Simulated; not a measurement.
# Cd2SeO (ordered alloy on rocksalt lattice): maximally localised Wannier functions

Aim: build maximally localised Wannier functions for Cd2SeO (ordered alloy on rocksalt lattice) from several sets of trial orbitals, and check spreads and centres, and how well the models interpolate the bands. The runs, in order: PBE, anion s p, 4×4×4; PBE, anion s p, 4×4×2; PBE, anion s p, 6×6×4; PBE, anion p, 4×4×4; PBE, metal d and anion p, 4×4×4; PBE, metal d and anion p, disentangled, 4×4×4; PBE, metal d, 4×4×4; HSE06, anion s p, 4×4×4; HSE06, anion p, 4×4×4 (level, trial orbitals, Wannier mesh).

Program: an electronic-structure code. Level of theory: plane waves, PAW. These are calculated values, not measurements.

1 further run of the same task is left out (it didn't finish). Runs told in other sessions of the task aren't counted.

## (1) The system as given

The structure is tetragonal, space group P4/mmm (No. 123). The conventional cell has a = 3.768 Å, b = 3.768 Å, c = 5.162 Å, α = 90.00°, β = 90.00°, γ = 90.00°. O (site symmetry 4/mmm) is surrounded by 6 Cd at 2.58 to 2.66 Å. Cd (site symmetry 4/mmm) is surrounded by 2 O at 2.58 Å and 4 Se at 2.66 Å. Se (site symmetry 4/mmm) is surrounded by 6 Cd at 2.58 to 2.66 Å. Around Cd (site symmetry 4/mmm) lie 2 Se at 2.58 Å and 4 O at 2.66 Å.

As a file:

```cif
data_structure
_symmetry_space_group_name_H-M 'P4/mmm'
_symmetry_Int_Tables_number 123
_cell_length_a 3.7676
_cell_length_b 3.7676
_cell_length_c 5.1617
_cell_angle_alpha 90.000
_cell_angle_beta 90.000
_cell_angle_gamma 90.000
_cell_volume 73.27
loop_
_atom_site_label
_atom_site_type_symbol
_atom_site_symmetry_multiplicity
_atom_site_Wyckoff_symbol
_atom_site_fract_x
_atom_site_fract_y
_atom_site_fract_z
_atom_site_occupancy
O1 O 1 a 0.00000 0.00000 0.00000 1
Cd1 Cd 1 b 0.00000 0.00000 0.50000 1
Se1 Se 1 d 0.50000 0.50000 0.50000 1
Cd2 Cd 1 c 0.50000 0.50000 0.00000 1
```

The cell was relaxed beforehand with r2SCAN; those runs aren't shown.

## (2) PBE, anion s p, 4×4×4

Input file input.yaml:

```yaml
crystal:
  lattice:
    - [3.7675856104, 0.0, 0.0]
    - [0.0, 3.7675856104, 0.0]
    - [0.0, 0.0, 5.1616932571]
  atoms:
    - { symbol: O, position: [0.0, 0.0, 0.0] }
    - { symbol: Cd, position: [0.0, 0.0, 0.5] }
    - { symbol: Se, position: [0.5, 0.5, 0.5] }
    - { symbol: Cd, position: [0.5, 0.5, 0.0] }
kpoints:
  mp_grid: { grid: [6, 6, 4] }
  band_path:
    path:
      - [[0.0, 0.0, 0.0], [-2.195623034782e-51, 0.5, 0.0], [0.5, 0.5, 0.0], [0.0, 0.0, 0.0], [0.0, 0.0, 0.5], [-2.195623034782e-51, 0.5, 0.5], [0.5, 0.5, 0.5], [0.0, 0.0, 0.5]]
      - [[-2.195623034782e-51, 0.5, 0.0], [-2.195623034782e-51, 0.5, 0.5]]
      - [[0.5, 0.5, 0.0], [0.5, 0.5, 0.5]]
    npoints: 10
hamiltonian:
  xc: pbe
scf:
  occupations: { method: fermi_dirac, width: 0.02 }
  n_extra_bands: 6
output:
  forces: false
  stress: false
  eigenvalues: true
  wannier:
    kmesh: [4, 4, 4]
    projections:
      - { species: O, l: s, shell: 2 }
      - { species: O, l: p, shell: 2 }
      - { species: Se, l: s, shell: 4 }
      - { species: Se, l: p, shell: 4 }
    minimise: true
    write_hr: true
    conv_tol: 1.0e-08
    max_iter: 3000
```

The run is started by

```console
> dft run input.yaml --threads 4 --pin off --max-ram 3686MiB --backend cpu --events-out ev --progress --plain --runs-dir out
```

Output:

```text
Warning: RAYON_NUM_THREADS=4 ignored (pool sized by the plan → 4); use --threads N
scf.n_extra_bands = 6 over 31 filled bands (N_el = 62.0): the run solves 37 bands
Engine: dft, x86_64-unknown-linux-gnu
Pseudopotentials: kind: paw
Pseudopotential: O, paw, valence charge 6, recommended cutoff 420 eV (normal), O.paw
Pseudopotential: Cd, paw, valence charge 20, recommended cutoff 420 eV (normal), Cd.paw
Pseudopotential: Se, paw, valence charge 16, recommended cutoff 420 eV (normal), Se.paw
Functional definition: PBE
  parameter kappa = 0.804
  parameter beta = 0.06672455060314922
  exchange = pbe_x(kappa = kappa, mu = beta*pi^2/3)
  correlation = pbe_c(beta = beta)
Crystal: 4 atoms, lattice volume = 73.269 Å³
Basis set: ecut = 420 eV, 1465 PW (Γ)
Bands: 37, of which v1, the nominal top of the filled ones, is band 31 counted from 1 (30 counted from 0)
Symmetry: 16 space group operations
Space group: P4/mmm (ITA 123), of the structure as read, at distance tolerance 4.2e-5 Å
k-points: 30 of 144
Non-local potential: O, projectors of the file, l = 0: 2, l = 1: 2, l = 2: 1
Non-local potential: Cd, projectors of the file, l = 0: 3, l = 1: 2, l = 2: 2, l = 3: 1
Non-local potential: Se, projectors of the file, l = 0: 2, l = 1: 2, l = 2: 3, l = 3: 1
PAW form: soft (Blöchl's): semilocal exchange-correlation on the pseudo side does not see the compensation charge
PAW one-centre angular grid: O, 110 points (default); XC on 64 Gauss nodes
PAW one-centre angular grid: Cd, 590 points (default); XC on 64 Gauss nodes
PAW one-centre angular grid: Se, 590 points (default); XC on 64 Gauss nodes
Initial density: superposition of atomic densities (neutral atoms: chi_scale 0, normalization atom), corrected by the library's trained network
Initial wavefunctions: pseudopotential atomic-orbital guess
Functional: x = pbe(κ = 0.804, μ = 0.2195149727645171), c = pbe(β = 0.06672455060314922)
SCF iter   1: F=—  HF=-22544.823748 eV  |F-HF|=—  |Δ(HF+E_count)|=         —  Δρ=1.27e-3  dr2=2.04e-3  ethr=1.77e-3  ⟨swp⟩=6.0  Hψ=4068  notcnv=0
preconditioner: auto → Resta (q_TF=auto, 2.653 Å⁻¹)  ε∞=5.4  [insulator: Δε(μ)=0.136 eV  Ē_g=12.374 eV  σ=0.020 eV  W_gap=0.93  n_scr=20 (ndim 8)  ℏωp=26.0 eV  f_vac=0.024  D(μ)=0.12/eV (n_scr^D=0)  ε∞_Penn≈5.4]
SCF iter   2: F=—  HF=-22544.824677 eV  |F-HF|=—  |Δ(HF+E_count)|=   9.30e-4  Δρ=7.48e-4  dr2=5.91e-4  ethr=3.29e-6  ⟨swp⟩=2.1  Hψ=1944  notcnv=0  defer=22
SCF iter   3: F=—  HF=-22544.824680 eV  |F-HF|=—  |Δ(HF+E_count)|=   2.26e-6  Δρ=6.88e-4  dr2=5.14e-4  ethr=9.53e-7  ⟨swp⟩=2.0  Hψ=1652  notcnv=0  defer=22
SCF iter   4: F=—  HF=-22544.824603 eV  |F-HF|=—  |Δ(HF+E_count)|=   7.63e-5  Δρ=1.53e-4  dr2=3.35e-5  ethr=8.30e-7  ⟨swp⟩=2.0  Hψ=1211  notcnv=0  defer=22
SCF iter   5: F=—  HF=-22544.824605 eV  |F-HF|=—  |Δ(HF+E_count)|=   1.49e-6  Δρ=5.81e-5  dr2=2.37e-6  ethr=5.41e-8  ⟨swp⟩=2.0  Hψ=1604  notcnv=0  defer=22
SCF iter   6: F=—  HF=-22544.824606 eV  |F-HF|=—  |Δ(HF+E_count)|=   9.48e-7  Δρ=1.49e-5  dr2=1.71e-7  ethr=3.82e-9  ⟨swp⟩=2.0  Hψ=1754  notcnv=0  defer=22
SCF iter   7: F=-22544.824606 eV  HF=-22544.824606 eV  |F-HF|=2.44e-8  |Δ(HF+E_count)|=   1.78e-8  Δρ=7.60e-6  dr2=3.10e-8  ethr=1.61e-10  ⟨swp⟩=6.5  Hψ=3573  notcnv=0
SCF 1 converged in 7 iterations: F = -22544.824606 eV  dr2 = 3.10e-8
NSCF: frozen V_eff on 93 k-points
NSCF: frozen V_eff on 22 k-points
WARN: eigensolver did not converge (k=0): 2 band(s) unlocked after 20 sweeps at ethr=1.73e-12 eV (storage-precision floor; scheduled 1.00e-12 eV) (lowest unlocked band 35, counted from 0; max residual 4.07e-6 eV among the unlocked bands, 4.07e-6 eV over every band; other slots of this pass that fall short are told together in one closing line; warning suppressed until the next SCF loop or pass starts)
the Wannier pass solved 22 of the 64 points of its mesh, and has the states at the others by symmetry: states obtained by the crystal's operations at points that were solved too leave a residual of 5.33e-13 eV (read by the count's bands and the next), within 6.67e-6 eV
SCF converged after 7 iterations
Free energy (F): -22544.824606 eV
Harris-Foulkes:  -22544.824606 eV  (|F-HF|=2.44e-8)
Internal energy: -22544.824371 eV  (E = F + TS)
E sigma→0 (E₀):  -22544.824489 eV
Entropy (-TS):   -0.000234 eV (-0.059 meV/atom)
Fermi energy:    11.281489 eV
--- Per-component energies (eV) ---
  E_band       = -1182.350018
  E_kinetic    = 1301.819770
  E_local      = -8749.003210  (includes V_loc(G=0)·N_el)
  E_nonlocal   = -479.274708
  E_hartree    = 4138.814488
  E_xc         = -531.459100
  E_vxc        = -635.581049  (∫ρ·V_xc dr)
  E_paw        = -10236.339565  (= ΣΔE_a)
  E_vpaw       = -897.943115  (= ΣTr[D̂ρ^β])
  E_aug_tail   = 0.001794  (compensation charges beyond the density's cutoff)
  E_ewald      = -7989.383841
  E_smearing   = -0.000234  (= −TS)
  E_closure    = 0.000000  (closes the sum)
  Σ components = -22544.824606   (vs F -22544.824606, Δ=0.00e0)
--- Band table (eV; the first three rows and the last of 30) ---
  k-point 0: bands = ["-90.7300", "-90.4321", "-51.8463", "-51.8463", "-51.7313", "-51.5861", "-51.4706", "-51.4706", "-36.1644", "-36.1489", "-36.1489", "-36.1392", "-36.1329", "-4.6363", "-2.7454", "2.9185", "3.0840", "3.3028", "3.3028", "3.3810", "3.6166", "3.7064", "3.7064", "3.8738", "4.1332", "6.7317", "8.8432", "8.8432", "10.2412", "10.3966", "10.3966", "10.9291", "12.1034", "17.5982", "19.8652", "21.9218", "21.9218"]
  k-point 1: bands = ["-90.7300", "-90.4321", "-51.8462", "-51.8462", "-51.7312", "-51.5861", "-51.4706", "-51.4706", "-36.1642", "-36.1489", "-36.1489", "-36.1392", "-36.1329", "-4.5923", "-2.6730", "2.9271", "3.0875", "3.1428", "3.3317", "3.3317", "3.6078", "3.6333", "3.6333", "3.6704", "3.8700", "6.9259", "9.0727", "9.0727", "9.4203", "10.2864", "10.2864", "12.7070", "12.9905", "17.6999", "19.3153", "20.2224", "20.2224"]
  k-point 2: bands = ["-90.7300", "-90.4321", "-51.8462", "-51.8462", "-51.7312", "-51.5862", "-51.4706", "-51.4706", "-36.1639", "-36.1489", "-36.1489", "-36.1392", "-36.1329", "-4.5473", "-2.5946", "2.7943", "2.9359", "3.0909", "3.3839", "3.3839", "3.4262", "3.5384", "3.5384", "3.5988", "3.8661", "7.0139", "9.1181", "9.3804", "9.3804", "10.0966", "10.0966", "13.6277", "15.4658", "17.5747", "17.8234", "18.8455", "19.5554"]
  k-point 29: bands = ["-90.7299", "-90.4320", "-51.8475", "-51.8475", "-51.7311", "-51.5860", "-51.4717", "-51.4717", "-36.1635", "-36.1490", "-36.1490", "-36.1395", "-36.1318", "-4.4032", "-1.9405", "2.8795", "3.2577", "3.2577", "3.3371", "3.3684", "3.3684", "3.4102", "3.9351", "3.9780", "4.0359", "7.1268", "7.1268", "8.2192", "8.6349", "9.0416", "9.0416", "13.3844", "16.7550", "16.7550", "17.0998", "18.3123", "18.8668"]
Wannier search: line search 1 of at most 3000: gauge-dependent spread (as the search counts it) 2.3982447 Å², largest recent change 2.7e-1 Å² and fall left 1.1e-3 Å² against conv_tol 1.0e-8 Å², 0 stops escaped
```

Wall time 5.3 s (4 threads of Intel Xeon Platinum 8259CL at 2.50GHz (Skylake/Cascade Lake), shared host); peak memory 0.47 GiB.

The eigensolver's warning concerns residuals under 0.0001 eV, too small to move the results.

wannier.win names the bands that the functions span: 14-15, 26-31 (counted from 1; 31 are filled by count, though the bands overlap).

The head of wannier.spreads.toml:

```toml
omega_i_ang2 = 14.534681501778465
omega_d_ang2 = 0.0019549254083159936
omega_od_ang2 = 1.5215484272276505
omega_total_ang2 = 16.05818485441443
least_projectability = 0.6422276929454726
b_vectors_match_mmn = true
n_iter = 56
converged = true
rejected_fitted_steps = 0
```

The functions (centres in Å, on-site energies from the highest level of the last filled band):

```tsv
n	x	y	z	spread (Å²)	on-site (eV)	nearest atoms	distance (Å)
1	0.080	0.079	-0.307	1.537	-5.391	O1	0.33
2	0.179	0.179	0.223	1.425	-5.750	O1	0.34
3	-0.317	0.052	0.040	1.423	-5.014	O1	0.32
4	0.052	-0.317	0.041	1.423	-5.012	O1	0.32
5	1.590	2.190	2.770	2.429	-6.269	Se3	0.46
6	1.852	1.915	2.189	2.805	-5.159	Se3	0.39
7	2.317	1.966	2.670	2.511	-5.632	Se3	0.45
8	1.789	1.452	2.674	2.504	-5.674	Se3	0.45
```

The largest hoppings ⟨m, 0|H|n, R⟩, one of each Hermitian pair (signs follow the phases of the functions):

```tsv
m	n	R	distance (Å)	t (eV)
1	2	0 0 0	0.55	-3.690
2	3	0 0 0	0.54	3.608
2	4	0 0 0	0.54	3.607
1	3	0 0 0	0.53	3.397
1	4	0 0 0	0.53	3.396
3	4	0 0 0	0.52	-3.270
5	8	0 0 0	0.77	2.941
5	7	0 0 0	0.77	-2.917
```

Interpolated bands at the corners of the path, eV from the highest level of the last filled band:

```tsv
point	e1	e2	e3	e4	e5	e6	e7	e8
Γ	-15.98	-14.09	-4.61	-2.50	-2.50	-1.10	-0.94	-0.94
X	-15.80	-13.50	-5.05	-3.14	-2.93	-1.92	-0.64	-0.26
M	-15.79	-13.54	-4.87	-4.87	-3.06	-1.81	-1.81	-1.80
Γ	-15.98	-14.09	-4.61	-2.50	-2.50	-1.10	-0.94	-0.94
Z	-15.89	-13.94	-4.33	-2.22	-1.96	-1.96	-1.24	-1.24
R	-15.75	-13.20	-5.27	-4.51	-0.55	-0.42	-0.18	0.00
A	-15.74	-13.28	-4.21	-4.21	-3.12	-2.71	-2.30	-2.30
Z	-15.89	-13.94	-4.33	-2.22	-1.96	-1.96	-1.24	-1.24
X	-15.80	-13.50	-5.05	-3.14	-2.93	-1.92	-0.64	-0.26
R	-15.75	-13.20	-5.27	-4.51	-0.55	-0.42	-0.18	0.00
M	-15.79	-13.54	-4.87	-4.87	-3.06	-1.81	-1.81	-1.80
A	-15.74	-13.28	-4.21	-4.21	-3.12	-2.71	-2.30	-2.30
```

Along the path each interpolated band stays within 0.00, 0.01, 0.12, 0.12, 0.09, 0.24, 0.10, 0.08 eV of the nearest computed level, from the lowest band up.

## (3) PBE, anion s p, 4×4×2

input.yaml: that of step 2 with these lines changed.

```diff
@@ -28,3 +28,3 @@
   wannier:
-    kmesh: [4, 4, 4]
+    kmesh: [4, 4, 2]
     projections:
```

The run is started by

```console
> dft run input.yaml --threads 4 --pin off --max-ram 3686MiB --backend cpu --events-out ev --progress --plain --runs-dir out
```

Output, cut to the lines that bear on the results:

```text
Warning: RAYON_NUM_THREADS=4 ignored (pool sized by the plan → 4); use --threads N
scf.n_extra_bands = 6 over 31 filled bands (N_el = 62.0): the run solves 37 bands
[...]
[... 5 set-up lines as earlier in the session ...]
[...]
Crystal: 4 atoms, lattice volume = 73.269 Å³
Basis set: ecut = 420 eV, 1465 PW (Γ)
Bands: 37, of which v1, the nominal top of the filled ones, is band 31 counted from 1 (30 counted from 0)
[... 1 set-up line as earlier in the session ...]
[...]
WARN: eigensolver did not converge (k=0): 2 band(s) unlocked after 20 sweeps at ethr=1.73e-12 eV (storage-precision floor; scheduled 1.00e-12 eV) (lowest unlocked band 35, counted from 0; max residual 4.07e-6 eV among the unlocked bands, 4.07e-6 eV over every band; other slots of this [...]
SCF converged after 7 iterations
Free energy (F): -22544.824606 eV
[...]
E sigma→0 (E₀):  -22544.824489 eV
Entropy (-TS):   -0.000234 eV (-0.059 meV/atom)
Fermi energy:    11.281489 eV
[...]
--- Band table (eV; the first three rows and the last of 30) ---
[...]
Wannier search: line search 1 of at most 3000: gauge-dependent spread (as the search counts it) 2.4035126 Å², largest recent change 2.2e-1 Å² and fall left 1.0e-3 Å² against conv_tol 1.0e-8 Å², 0 stops escaped
WARN: <dir> 46 periodic images of 46 elements of H(R) lie 4.88e-4 to 1.95e-3 Å beyond their element's nearest image, near the 9.77e-4 Å window within which an element is shared among its images; whether they share it moves the interpolated H(k) by 7.1e-2 eV (Frobenius norm, root mean [...]
```

It took 4.6 s on 4 threads of Intel Xeon Platinum 8259CL at 2.50GHz (Skylake/Cascade Lake), shared host; peak memory 0.45 GiB.

The eigensolver's warning concerns residuals under 0.0001 eV, too small to move the results.

wannier.win names the bands that the functions span: 14-15, 26-31 (counted from 1; 31 are filled by count, though the bands overlap).

The head of wannier.spreads.toml:

```toml
omega_i_ang2 = 13.368226435372605
omega_d_ang2 = 0.0022670804866298053
omega_od_ang2 = 1.5774239323745554
omega_total_ang2 = 14.94791744823379
least_projectability = 0.642227692879231
b_vectors_match_mmn = true
n_iter = 63
converged = true
rejected_fitted_steps = 2
```

The functions (centres in Å, on-site energies from the highest level of the last filled band):

```tsv
n	x	y	z	spread (Å²)	on-site (eV)	nearest atoms	distance (Å)
1	-0.207	-0.207	-0.185	1.317	-5.936	O1	0.35
2	-0.043	-0.043	0.333	1.353	-4.932	O1	0.34
3	0.316	-0.060	-0.064	1.408	-5.156	O1	0.33
4	-0.060	0.316	-0.064	1.408	-5.157	O1	0.33
5	1.671	2.292	2.702	2.288	-6.300	Se3	0.48
6	1.873	1.884	2.161	2.510	-4.356	Se3	0.42
7	2.337	1.883	2.661	2.376	-5.774	Se3	0.46
8	1.668	1.477	2.703	2.287	-6.308	Se3	0.48
```

Along the path each interpolated band stays within 0.00, 0.01, 0.11, 0.12, 0.10, 0.33, 0.10, 0.08 eV of the nearest computed level, from the lowest band up.

## (4) PBE, anion s p, 6×6×4

input.yaml: that of step 3 with these lines changed.

```diff
@@ -28,3 +28,3 @@
   wannier:
-    kmesh: [4, 4, 2]
+    kmesh: [6, 6, 4]
     projections:
@@ -38 +38,5 @@
     max_iter: 3000
+  write_density: true
+  write_potential: true
+  elf: true
+  volumetric_format: npy
```

The run is started by

```console
> dft run input.yaml --threads 4 --pin off --max-ram 3686MiB --backend cpu --events-out ev --progress --plain --runs-dir out
```

Output, cut to the lines that bear on the results:

```text
Warning: RAYON_NUM_THREADS=4 ignored (pool sized by the plan → 4); use --threads N
scf.n_extra_bands = 6 over 31 filled bands (N_el = 62.0): the run solves 37 bands
[...]
[... 5 set-up lines as earlier in the session ...]
[...]
Crystal: 4 atoms, lattice volume = 73.269 Å³
Basis set: ecut = 420 eV, 1465 PW (Γ)
Bands: 37, of which v1, the nominal top of the filled ones, is band 31 counted from 1 (30 counted from 0)
[... 1 set-up line as earlier in the session ...]
[...]
WARN: eigensolver did not converge (k=0): 2 band(s) unlocked after 20 sweeps at ethr=1.73e-12 eV (storage-precision floor; scheduled 1.00e-12 eV) (lowest unlocked band 35, counted from 0; max residual 4.07e-6 eV among the unlocked bands, 4.07e-6 eV over every band; other slots of this [...]
SCF converged after 7 iterations
Free energy (F): -22544.824606 eV
[...]
E sigma→0 (E₀):  -22544.824489 eV
Entropy (-TS):   -0.000234 eV (-0.059 meV/atom)
Fermi energy:    11.281489 eV
[...]
--- Band table (eV; the first three rows and the last of 30) ---
[...]
Wannier search: line search 1 of at most 3000: gauge-dependent spread (as the search counts it) 2.4801997 Å², largest recent change 3.3e-1 Å² and fall left 9.6e-4 Å² against conv_tol 1.0e-8 Å², 0 stops escaped
WARN: <dir> 56 periodic images of 56 elements of H(R) lie 4.88e-4 to 1.95e-3 Å beyond their element's nearest image, near the 9.77e-4 Å window within which an element is shared among its images; whether they share it moves the interpolated H(k) by 4.0e-3 eV (Frobenius norm, root mean [...]
```

Wall time 6.1 s (4 threads of Intel Xeon Platinum 8259CL at 2.50GHz (Skylake/Cascade Lake), shared host); peak memory 0.52 GiB.

The eigensolver's warning concerns residuals under 0.0001 eV, too small to move the results.

wannier.win names the bands that the functions span: 14-15, 26-31 (counted from 1; 31 are filled by count, though the bands overlap).

The head of wannier.spreads.toml:

```toml
omega_i_ang2 = 15.515486987590805
omega_d_ang2 = 0.0019889953961162144
omega_od_ang2 = 1.552860409427668
omega_total_ang2 = 17.07033639241459
least_projectability = 0.6422276929335113
b_vectors_match_mmn = true
n_iter = 83
converged = true
rejected_fitted_steps = 0
```

The functions (centres in Å, on-site energies from the highest level of the last filled band):

```tsv
n	x	y	z	spread (Å²)	on-site (eV)	nearest atoms	distance (Å)
1	0.193	-0.193	-0.189	1.494	-5.628	O1	0.33
2	0.056	-0.055	0.312	1.602	-5.205	O1	0.32
3	-0.310	-0.059	-0.059	1.515	-5.168	O1	0.32
4	0.059	0.310	-0.060	1.515	-5.168	O1	0.32
5	1.604	1.576	2.413	2.631	-6.185	Se3	0.45
6	1.860	1.863	2.966	2.894	-5.045	Se3	0.39
7	2.301	1.806	2.488	2.718	-5.725	Se3	0.43
8	1.776	2.295	2.479	2.703	-5.802	Se3	0.44
```

Along the path each interpolated band stays within 0.00, 0.00, 0.03, 0.06, 0.05, 0.12, 0.03, 0.03 eV of the nearest computed level, from the lowest band up.

(Part 1 of 4 ends here.)
